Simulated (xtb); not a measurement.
# GFN1-xTB (fixed atoms (1)) run of quartet C2H3F2Si

Wanted: a structure relaxation of quartet C2H3F2Si. 

Program for the calculation: xtb 6.7.1.

7 further runs of the same task are left out: 3 that didn't finish, 4 set aside as unsound or not needed.

## (1) Starting point

C2H3F2Si: 8 atoms, total charge 0, spin state quartet. SMILES of the parent species: `[H]/[C]=C\[SiH](F)F`. All atoms were displaced at random from a relaxed shape. That shape belongs to the parent species and isn't relaxed for this state. The run starts from this shape.

Bond lengths: C1–C2 1.348 Å, C2–Si3 1.835 Å, Si3–F4 1.593 Å, Si3–F5 1.481 Å, C1–H6 1.051 Å, C2–H7 1.061 Å, Si3–H8 1.482 Å. Angles: C1–C2–Si3 118.1°, C2–Si3–F4 110.9°, C2–Si3–F5 109.4°, F4–Si3–F5 105.6°, C1–C2–H7 120.9°, Si3–C2–H7 121.0°, C2–C1–H6 134.9°, C2–Si3–H8 115.6°, F4–Si3–H8 105.6°, F5–Si3–H8 109.2°.

## (2) A geometry optimisation at GFN1-xTB (fixed atoms (1))

xcontrol

```
$chrg 0
$spin 3
$opt
   exact rf
   microcycle=5
$fix
   atoms: 1
$end
```

input.sdf

```

     RDKit          3D

  8  7  0  0  0  0  0  0  0  0999 V2000
    0.8663    0.4959    1.5280 C   0  0  0  0  0  2  0  0  0  0  0  0
    0.9652    0.1414    0.2310 C   0  0  0  0  0  3  0  0  0  0  0  0
   -0.5833   -0.1993   -0.6932 Si  0  0  0  0  0  4  0  0  0  0  0  0
   -0.6037   -1.6969   -1.2366 F   0  0  0  0  0  0  0  0  0  0  0  0
   -0.6384    0.6628   -1.8964 F   0  0  0  0  0  0  0  0  0  0  0  0
    0.0718    0.6115    2.2066 H   0  0  0  0  0  0  0  0  0  0  0  0
    1.9120    0.0547   -0.2398 H   0  0  0  0  0  0  0  0  0  0  0  0
   -1.8388   -0.0391    0.0787 H   0  0  0  0  0  0  0  0  0  0  0  0
  2  1  1  0
  3  2  1  0
  4  3  1  0
  5  3  1  0
  6  1  1  0
  7  2  1  0
  8  3  1  0
M  RAD  2   1   3   2   2
M  END
$$$$
```

Launch:

```console
$ xtb input.sdf --opt loose --acc 0.3 --input xcontrol --gfn 1 --wbo --pop | tee xtb.out
```

What it wrote:

```text
* xtb version 6.7.1
[...]
          :  # basis functions                  32          :
[...]
          :  # electrons                        29          :
[...]
          :  Hamiltonian                  GFN1-xTB          :
[...]
          :  net charge                          0          :
          :  unpaired electrons                  3          :
[...]
   *** convergence criteria satisfied after 10 iterations ***
[...]
   *** GEOMETRY OPTIMIZATION CONVERGED AFTER 15 ITERATIONS ***
[...]
   *** convergence criteria satisfied after 3 iterations ***
[...]
         ::                     SUMMARY                     ::
         :::::::::::::::::::::::::::::::::::::::::::::::::::::
         :: total energy             -17.862157511746 Eh    ::
         :: gradient norm              0.002146742125 Eh/a0 ::
         :: HOMO-LUMO gap              5.201263131757 eV    ::
         ::.................................................::
         :: SCC energy               -17.962735797680 Eh    ::
         :: -> electrostatic           0.023587637603 Eh    ::
         :: repulsion energy           0.102805460185 Eh    ::
         :: dispersion energy         -0.002227174251 Eh    ::
         :: halogen bond corr.         0.000000000000 Eh    ::
         :: add. restraining           0.000000000000 Eh    ::
         :: total charge              -0.000000000000 e     ::
         :::::::::::::::::::::::::::::::::::::::::::::::::::::
[...]
        16        1.0000           -0.3357946              -9.1374 (HOMO)
        17                         -0.1446517              -3.9362 (LUMO)
[...]
     #   Z sym  total        # sym  WBO       # sym  WBO       # sym  WBO
 ---------------------------------------------------------------------------
     1   6      2.300 --     2      1.147     6      0.978
     2   6      3.275 --     1      1.147     3      1.106     7      0.906
     3  14      4.684 --     4      1.259     5      1.258     2      1.106
                             8      0.927
     4   9      1.326 --     3      1.259
     5   9      1.330 --     3      1.258
     6   1      1.019 --     1      0.978
     7   1      1.009 --     2      0.906
     8   1      0.996 --     3      0.927
 ---------------------------------------------------------------------------
[...]
          | TOTAL ENERGY              -17.862157511746 Eh   |
          | GRADIENT NORM               0.002044633788 Eh/α |
          | HOMO-LUMO GAP               5.201263131757 eV   |
           -------------------------------------------------
[...]
```

Standard error:

```text
normal termination of xtb
```

It took 0.078 s on 1 thread of Arm Neoverse V2, shared host.

The path in brief:

| step | energy from the first frame kept (eV) |
| --- | --- |
| 0 | 0.0000 |
| 1 | -0.6299 |
| 2 | -0.7876 |
| 3 | -0.8300 |
| 4 | -0.8460 |
| 5 | -0.8608 |
| 6 | -0.8811 |
| 7 | -0.9316 |
| 8 | -0.9610 |
| 9 | -1.0135 |
| 10 | -1.0420 |
| 11 | -1.0645 |
| 12 | -1.0750 |
| 13 | -1.0791 |
| 14 | -1.0802 |

After the run. Bond lengths: C1–C2 1.468 Å, C2–Si3 1.858 Å, Si3–F4 1.591 Å, Si3–F5 1.591 Å, C1–H6 1.086 Å, C2–H7 1.099 Å, Si3–H8 1.432 Å. Angles: C1–C2–Si3 127.9°, C2–Si3–F4 110.9°, C2–Si3–F5 107.5°, F4–Si3–F5 104.9°, C1–C2–H7 113.1°, Si3–C2–H7 117.5°, C2–C1–H6 120.4°, C2–Si3–H8 117.8°, F4–Si3–H8 107.8°, F5–Si3–H8 107.1°.

## (3) What came out

At GFN1-xTB (fixed atoms (1)):

```
                   quantity         value
    total energy at the end  -17.86216 Eh
              dipole moment        1.43 D
HOMO energy (partly filled)      -9.14 eV
                LUMO energy      -3.94 eV
          dispersion energy  -5.85 kJ/mol
```

**Reading.** At the final geometry: Bond lengths: C1–C2 1.468 Å, C2–Si3 1.858 Å, Si3–F4 1.591 Å, Si3–F5 1.591 Å, C1–H6 1.086 Å, C2–H7 1.099 Å, Si3–H8 1.432 Å. Angles: C1–C2–Si3 127.9°, C2–Si3–F4 110.9°, C2–Si3–F5 107.5°, F4–Si3–F5 104.9°, C1–C2–H7 113.1°, Si3–C2–H7 117.5°, C2–C1–H6 120.4°, C2–Si3–H8 117.8°, F4–Si3–H8 107.8°, F5–Si3–H8 107.1°. The optimisation took 15 steps and changed the energy by -1.080 eV.
